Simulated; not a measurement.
# doublet [As2]− at 3 levels

Wanted: a comparison of 3 runs (U-revPBE/STO-3G, UB3LYP/STO-3G, UPBE0/STO-3G) of doublet [As2]−. 

Program for the calculation: unnamed code.

42 further runs of the same task are left out: 20 that didn't finish, 22 set aside as unsound or not needed.

### Step 1. The molecule

The species is [As2]− (2 atoms), meant as a doublet with charge -1. SMILES of the parent species: `[As]#[As]`. The coordinates come from a PBE0-D4/def2-TZVP relaxation. That shape belongs to the parent species and isn't relaxed for this state.

Bond lengths: As1–As2 2.089 Å.

### Step 2. The energy at U-revPBE/STO-3G (run 1)

Input file in.yaml:

```yaml
crystal:
  periodic: [false, false, false]
  atoms:
    - {symbol: As, position_ang: [0.000000, -0.000000, 0.002480]}
    - {symbol: As, position_ang: [-0.000000, 0.000000, 2.091490]}
basis:
  gaussian:
    orbitals: STO-3G
total_charge: -1
magnetization:
  spin_polarized: true
  initial_magnetization: 1
hamiltonian:
  xc: {name: revPBE}
accuracy: high
```

Command:

```bash
$ dft run in.yaml --threads 1 --pin off --max-ram 3480MiB --events-out events.jsonl --progress --plain --runs-dir runs
```

Log:

```text
Warning: RAYON_NUM_THREADS=1 ignored (pool sized by the plan → 1); use --threads N
Functional definition: revPBE
  name "revPBE"
  parameter kappa = 1.245
  parameter beta = 0.06672455060314922
  exchange = pbe_x(kappa = kappa, mu = beta*pi^2/3)
  correlation = pbe_c(beta = beta)
452 factors; integrals over basis functions are off by at most 9.7e-9 eV
mean field evaluation 1: about -120291.0217 eV, gradient 3.3e0 eV
mean field evaluation 2: about -120291.1451 eV, gradient 8.0e-1 eV
mean field evaluation 4: about -120291.1511 eV, gradient 1.8e-1 eV
mean field evaluation 8: about -120291.1376 eV, gradient 2.4e-1 eV
mean field evaluation 16: about -120291.0217 eV, gradient 3.3e0 eV
mean field evaluation 32: about -120291.1307 eV, gradient 2.7e-8 eV
mean field -120291.13073356 eV, -4420.6175182016 hartree, gradient 1.5e-8 eV, S^2 0.750094; 1 other end points of the search recorded, 0 dependent functions left out
reference -120291.13073559 eV, -4420.6175182761 hartree; 34, 33 occupied and 2, 3 virtual orbitals, 452 factors
Total energy: -120291.13073559 eV, -4420.6175182761 hartree
```

Run time: 3.9 s. Hardware: 1 thread of Arm Neoverse V1, shared host; peak memory 0.12 GiB.

### Step 3. The energy at UB3LYP/STO-3G (run 2)

Input file input.yaml:

```yaml
crystal:
  periodic: [false, false, false]
  atoms:
    - symbol: As
      position_ang: [0.000000, -0.000000, 0.002480]
    - symbol: As
      position_ang: [-0.000000, 0.000000, 2.091490]
basis:
  gaussian:
    orbitals: STO-3G
accuracy: high
total_charge: -1
hamiltonian:
  xc: {name: B3LYP}
magnetization:
  spin_polarized: true
  initial_magnetization: 1
```

Command:

```bash
$ dft run input.yaml --threads 1 --pin off --max-ram 3480MiB --events-out events.jsonl --progress --plain --runs-dir runs
```

Log:

```text
Warning: RAYON_NUM_THREADS=1 ignored (pool sized by the plan → 1); use --threads N
Functional definition: B3LYP
  name "B3LYP"
  parameter a0 = 0.2
  parameter ax = 0.72
  parameter ac = 0.81
  exchange = (1 - a0 - ax)*slater_x + ax*b88_x + a0*exact_x
  correlation = (1 - ac)*vwn_rpa_c + ac*lyp_c
452 factors; integrals over basis functions are off by at most 9.7e-9 eV
mean field evaluation 1: about -120301.4351 eV, gradient 2.2e0 eV
mean field evaluation 2: about -120301.4900 eV, gradient 2.0e-1 eV
mean field evaluation 4: about -120301.4813 eV, gradient 1.7e-1 eV
mean field evaluation 8: about -120301.4817 eV, gradient 5.8e-5 eV
mean field evaluation 16: about -120301.4858 eV, gradient 3.6e-4 eV
mean field -120301.48166441 eV, -4420.9979078942 hartree, gradient 2.5e-8 eV, S^2 0.750170; 2 other end points of the search recorded, 0 dependent functions left out
reference -120301.48168977 eV, -4420.9979088260 hartree; 34, 33 occupied and 2, 3 virtual orbitals, 452 factors
Total energy: -120301.48168977 eV, -4420.9979088260 hartree
```

Wall time 3.6 s (1 thread of Arm Neoverse V1, shared host); peak memory 0.15 GiB.

### Step 4. The energy at UPBE0/STO-3G (run 3)

Input file molecule.yaml:

```yaml
crystal:
  periodic: [false, false, false]
  atoms:
    - symbol: As
      position_ang: [0.000000, -0.000000, 0.002480]
    - symbol: As
      position_ang: [-0.000000, 0.000000, 2.091490]
basis:
  gaussian:
    orbitals: STO-3G
total_charge: -1
magnetization:
  spin_polarized: true
  initial_magnetization: 1
hamiltonian:
  xc: {name: PBE0}
accuracy: high
```

Command:

```bash
$ dft run molecule.yaml --threads 1 --pin off --max-ram 3480MiB --events-out events.jsonl --progress --plain --runs-dir runs
```

Log:

```text
Warning: RAYON_NUM_THREADS=1 ignored (pool sized by the plan → 1); use --threads N
Functional definition: PBE0
  name "PBE0"
  parameter a = 0.25
  parameter kappa = 0.804
[... 1 set-up line as earlier in the session ...]
  exchange = (1 - a)*pbe_x(kappa = kappa, mu = beta*pi^2/3) + a*exact_x
[... 1 set-up line as earlier in the session ...]
452 factors; integrals over basis functions are off by at most 9.7e-9 eV
mean field evaluation 1: about -120290.7924 eV, gradient 2.1e0 eV
mean field evaluation 2: about -120290.8423 eV, gradient 1.5e-1 eV
mean field evaluation 4: about -120290.8357 eV, gradient 1.2e-1 eV
mean field evaluation 8: about -120290.8359 eV, gradient 4.9e-5 eV
mean field evaluation 16: about -120290.8423 eV, gradient 4.0e-4 eV
mean field -120290.83590930 eV, -4420.6066836098 hartree, gradient 7.1e-8 eV, S^2 0.750220; 2 other end points of the search recorded, 0 dependent functions left out
reference -120290.83591052 eV, -4420.6066836547 hartree; 34, 33 occupied and 2, 3 virtual orbitals, 452 factors
Total energy: -120290.83591052 eV, -4420.6066836547 hartree
```

It took 3.6 s on 1 thread of Arm Neoverse V1, shared host; peak memory 0.15 GiB.

### Step 5. All runs side by side

```tsv
run	level	energy (Eh)	⟨S²⟩	wall time
1	U-revPBE/STO-3G	-4420.617518	0.750	3.9 s
2	UB3LYP/STO-3G	-4420.997909	0.750	3.6 s
3	UPBE0/STO-3G	-4420.606684	0.750	3.6 s
```

### Step 6. Outcome

| quantity | value |
| --- | --- |
| run 3: total energy | -4420.60668 Eh |
| run 3: ⟨S²⟩ | 0.750 |

In words: Totals of different functionals can't be ranked against each other. In runs 1, 2, 3 the basis is minimal, so the values are rough. All runs together took 11 s, the longest 3.9 s.
